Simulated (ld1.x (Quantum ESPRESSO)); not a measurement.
# Fe: generating and testing a PAW potential

Task: generate the file, and judge it by its errors in other configurations, its logarithmic derivatives, its ghosts and its cutoff.

Method: ld1.x (Quantum ESPRESSO) 7.5, PBEsol, scalar-relativistic.

## (1) The atom and the settings

The settings as typed:

| Property | Result |
| --- | --- |
| element | iron (Fe, Z = 26) |
| type | PAW |
| frozen core | [Ne] |
| valence charge | 16 |
| reference configuration | 3s2 3p6 3d6 4s2 4p0 |
| partial waves | 3s (bound): rcut 1.10, rcutus 1.30 bohr; 4s (bound): rcut 1.10, rcutus 1.30 bohr; 3p (bound): rcut 1.40, rcutus 1.55 bohr; 4p (bound, empty): rcut 1.40, rcutus 1.55 bohr; 3d (bound): rcut 1.20, rcutus 1.65 bohr; 3d channel at 0.5 Ry: rcut 1.20, rcutus 1.65 bohr |
| local potential | all-electron potential smoothed inside 1.20 bohr (lloc = -1) |
| core correction | Bessel-smoothed model core inside 1.30 bohr |
| augmentation charge | PSQ, inside the norm-conserving radii |

The outer shells as boxes (Hund's rule for the drawing; the calculation is spin-unpolarised):

```
[Ne] core
3s [↑↓]
3p [↑↓][↑↓][↑↓]
3d [↑↓][↑ ][↑ ][↑ ][↑ ]
4s [↑↓]
4p [  ][  ][  ]
```

An earlier all-electron run gives the scale for the radii.

All-electron outer shells of the reference configuration (PBEsol, scalar-relativistic, ld1.x):

```tsv
shell	level (eV)	outermost node (bohr)	outermost maximum (bohr)
2s	-818.84	0.08	0.22
2p	-697.99	–	0.18
3s	-93.77	0.33	0.70
3p	-59.92	0.30	0.72
3d	-7.53	–	0.71
4s	-5.31	1.00	2.41
4p	-1.30	1.10	3.29
```

## (2) Generation

The input, Fe.in:

```
 &input
   title='Fe', zed=26., rel=1, dft='PBESOL', iswitch=3,
   config='[Ar] 3d6 4s2 4p0',
   nld=3, rlderiv=1.80, eminld=-9.0, emaxld=5.0, deld=0.04
 /
 &inputp
   pseudotype=3, lpaw=.true., tm=.true., lloc=-1, rcloc=1.20,
   nlcc=.true., new_core_ps=.true., rcore=1.30,
   which_augfun='PSQ', rmatch_augfun_nc=.true.,
   file_pseudopw='Fe.UPF', file_wfcaegen='ae.wfc', file_wfcncgen='nc.wfc', file_beta='beta', file_chi='chi', file_wfcusgen='us.wfc'
 /
6
3S  1  0   2.00   0.00  1.10  1.30  0.0
4S  2  0   2.00   0.00  1.10  1.30  0.0
3P  2  1   6.00   0.00  1.40  1.55  0.0
4P  3  1   0.00   0.00  1.40  1.55  0.0
3D  3  2   6.00   0.00  1.20  1.65  0.0
3D  3  2   0.00   0.50  1.20  1.65  0.0
 &test
   configts(1)='3s2 3p6 3d6 4s2 4p0'
 /
```

Launch:

```
$ ld1.x < Fe.in > Fe.out
```

What the program wrote to Fe.out (without the banner and most projector matrices):

```text
     Program LD1 v.7.5
     --------------------------- All-electron run ----------------------------

     Fe
     scalar relativistic calculation

     atomic number is 26.00
     dft =PBESOL   lsd =0 sic =0 latt =0  beta=0.20 tr2=1.0E-14
     Exchange-correlation= PBESOL
                           (   1   4  10   8   0   0   0)
     mesh =1191 r(mesh) = 101.18024 a.u. xmin = -7.00 dx = 0.01250
     1 Ry =  13.60569312 eV, c = 137.03599908

     n l     nl                  e(Ry)          e(Ha)          e(eV)
     1 0     1S 1( 2.00)      -513.8799      -256.9400     -6991.6928
     2 0     2S 1( 2.00)       -60.1837       -30.0918      -818.8409
     2 1     2P 1( 6.00)       -51.3016       -25.6508      -697.9943
     3 0     3S 1( 2.00)        -6.8917        -3.4458       -93.7661
     3 1     3P 1( 6.00)        -4.4043        -2.2022       -59.9241
     3 2     3D 1( 6.00)        -0.5534        -0.2767        -7.5291
     4 0     4S 1( 2.00)        -0.3903        -0.1952        -5.3104
     4 1     4P 1( 0.00)        -0.0955        -0.0477        -1.2992

     final scf error:  3.2E-15 reached in  33 iterations

     Etot =   -2542.526533 Ry,   -1271.263267 Ha,  -34592.835771 eV

     Ekin =    2572.635545 Ry,    1286.317773 Ha,   35002.489744 eV
     Encl =   -6082.404145 Ry,   -3041.202072 Ha,  -82755.324243 eV
     Eh   =    1075.906622 Ry,     537.953311 Ha,   14638.455326 eV
     Exc  =    -108.664556 Ry,     -54.332278 Ha,   -1478.456598 eV

     normalization and overlap integrals

     s(1S/1S) =  1.000000  <r> =   0.0585  <r2> =    0.0046  r(max) =   0.0385
     s(2S/2S) =  1.000000  <r> =   0.2672  <r2> =    0.0843  r(max) =   0.2213
     s(2P/2P) =  1.000000  <r> =   0.2357  <r2> =    0.0683  r(max) =   0.1790
     s(3S/3S) =  1.000000  <r> =   0.8113  <r2> =    0.7603  r(max) =   0.6990
     s(3P/3P) =  1.000000  <r> =   0.8582  <r2> =    0.8698  r(max) =   0.7167
     s(3D/3D) =  1.000000  <r> =   1.1413  <r2> =    1.7660  r(max) =   0.7078
     s(4S/4S) =  1.000000  <r> =   2.9755  <r2> =   10.3099  r(max) =   2.4095
     s(4P/4P) =  1.000000  <r> =   4.4149  <r2> =   23.5862  r(max) =   3.2933

     ------------------------ End of All-electron run ------------------------

     --------------------- Generating PAW atomic setup --------------------

      Generating local potential from pseudized AE potential:
      Matching radius rcloc =   1.2000

      Local pseudo, rcloc= 1.212 Estimated cut-off energy=    16.92 Ry

      Computing core charge for nlcc:

       r > 1.31 : true rho core
      Core charge pseudized with two Bessel functions
      Integrated core pseudo-charge :   0.00
      Wfc-us  3S rcutus= 1.306  Estimated cut-off energy=    31.52 Ry
      Wfc-us  4S rcutus= 1.306  Estimated cut-off energy=    63.89 Ry
      Wfc-us  3P rcutus= 1.556  Estimated cut-off energy=    35.32 Ry
      Wfc-us  4P rcutus= 1.556  Estimated cut-off energy=    66.84 Ry
      Wfc-us  3D rcutus= 1.635  Estimated cut-off energy=    43.52 Ry
      Wfc-us  3D rcutus= 1.635  Estimated cut-off energy=    65.93 Ry

     Required augmentation: PSQ   radius:    1.650000

     Q pseudized with Bessel functions
     Expected ecutrho=     291.0984 due to l1=  2   l2=  2

     Estimated PAW energy = -326.200828 Ryd

     The PAW screened D coefficients
     6.26585     2.94440     0.00000     0.00000     0.00000     0.00000
     2.94440     1.01990     0.00000     0.00000     0.00000     0.00000
     0.00000     0.00000    -2.54648     0.34244     0.00000     0.00000
     0.00000     0.00000     0.34244    -0.08168     0.00000     0.00000
     0.00000     0.00000     0.00000     0.00000    -1.14578    -0.59832
     0.00000     0.00000     0.00000     0.00000    -0.59832    -0.37935

     The PAW descreened D coefficients (US)
     0.73323     1.09294     0.00000     0.00000     0.00000     0.00000
     1.09294    -0.69931     0.00000     0.00000     0.00000     0.00000
     0.00000     0.00000     3.91496    -0.59049     0.00000     0.00000
     0.00000     0.00000    -0.59049    -1.59208     0.00000     0.00000
     0.00000     0.00000     0.00000     0.00000     5.27903     3.47015
     0.00000     0.00000     0.00000     0.00000     3.47015     2.14079

     ------------------- End of pseudopotential generation -------------------

     [... the all-electron block is printed once more ...]


     Computing logarithmic derivative in   1.79620
     Computing logarithmic derivative in   1.79620
     Computing the partial wave expansion
     R is outside the sphere for l=    0 j= 0.00
     R is outside the sphere for l=    0 j= 0.00
     R is outside the sphere for l=    1 j= 0.00
     R is outside the sphere for l=    1 j= 0.00
     R is outside the sphere for l=    2 j= 0.00
     R is outside the sphere for l=    2 j= 0.00

     ---------------------- Testing the pseudopotential ----------------------

     Fe
     scalar relativistic calculation

     atomic number is 26.00   valence charge is 16.00
     dft = SLA  PW   PSX  PSC   lsd =0 sic =0 latt =0  beta=0.20 tr2=1.0E-14
     mesh =1191 r(mesh) = 101.18024 xmin = -7.00 dx = 0.01250

     n l     nl             e AE (Ry)        e PS (Ry)    De AE-PS (Ry)
     1 0     3S   1( 2.00)       -6.89168       -6.89163       -0.00006
     2 1     3P   1( 6.00)       -4.40434       -4.40429       -0.00005
     3 2     3D   1( 6.00)       -0.55338       -0.55335       -0.00004
     2 0     4S   1( 2.00)       -0.39031       -0.39030       -0.00001
     3 1     4P   1( 0.00)       -0.09549       -0.09549       -0.00000

     eps = 3.6E-15  iter = 14

     Etot =   -2542.526533 Ry,   -1271.263267 Ha,  -34592.835771 eV
     Etotps =  -326.200809 Ry,    -163.100404 Ha,   -4438.188098 eV

     Ekin =     280.353193 Ry,     140.176596 Ha,    3814.399504 eV
     Encl =    -708.688893 Ry,    -354.344447 Ha,   -9642.203600 eV
     Ehrt =     210.799665 Ry,     105.399833 Ha,    2868.075555 eV
     Ecxc =    -108.664773 Ry,     -54.332387 Ha,   -1478.459557 eV
     (Ecc =      -0.000477 Ry,      -0.000239 Ha,      -0.006496 eV)

     ---------------------- End of pseudopotential test ----------------------
```

Wall time 2.1 s (1 thread of Neoverse-V2, shared host). This counts the later configuration tests of the new file too.

All-electron and pseudo partial waves u(r) = r·R(r), from the program's wave files:

```csv
r (bohr),3s AE,3s PS,4p AE,4p PS
0.082,-0.0639,0.2863,-0.0789,0.0187
0.165,-0.6431,0.5609,-0.0986,0.0723
0.248,-0.4793,0.8061,-0.0412,0.1513
0.330,0.0154,1.0081,0.0379,0.2405
0.413,0.5257,1.1635,0.1072,0.3264
0.495,0.9042,1.2641,0.1528,0.3929
0.578,1.1337,1.3123,0.1741,0.4308
0.660,1.2298,1.3101,0.1741,0.4338
0.742,1.2311,1.2651,0.1581,0.4031
0.825,1.1696,1.1852,0.1305,0.3433
0.908,1.0720,1.0812,0.0953,0.2642
0.990,0.9592,0.9654,0.0563,0.1777
1.072,0.8426,0.8462,0.0152,0.0926
1.155,0.7284,0.7298,-0.0269,0.0151
1.238,0.6228,0.6229,-0.0683,-0.0499
1.320,0.5288,0.5288,-0.1080,-0.1021
1.402,0.4460,0.4460,-0.1457,-0.1447
1.485,0.3732,0.3732,-0.1819,-0.1818
1.568,0.3108,0.3108,-0.2157,-0.2157
1.650,0.2584,0.2584,-0.2468,-0.2468
1.733,0.2137,0.2137,-0.2760,-0.2760
1.815,0.1767,0.1767,-0.3026,-0.3026
1.898,0.1453,0.1453,-0.3274,-0.3274
1.980,0.1197,0.1197,-0.3497,-0.3497
2.062,0.0983,0.0983,-0.3701,-0.3701
2.145,0.0805,0.0805,-0.3887,-0.3887
```

(Part 1 of 2 ends here.)
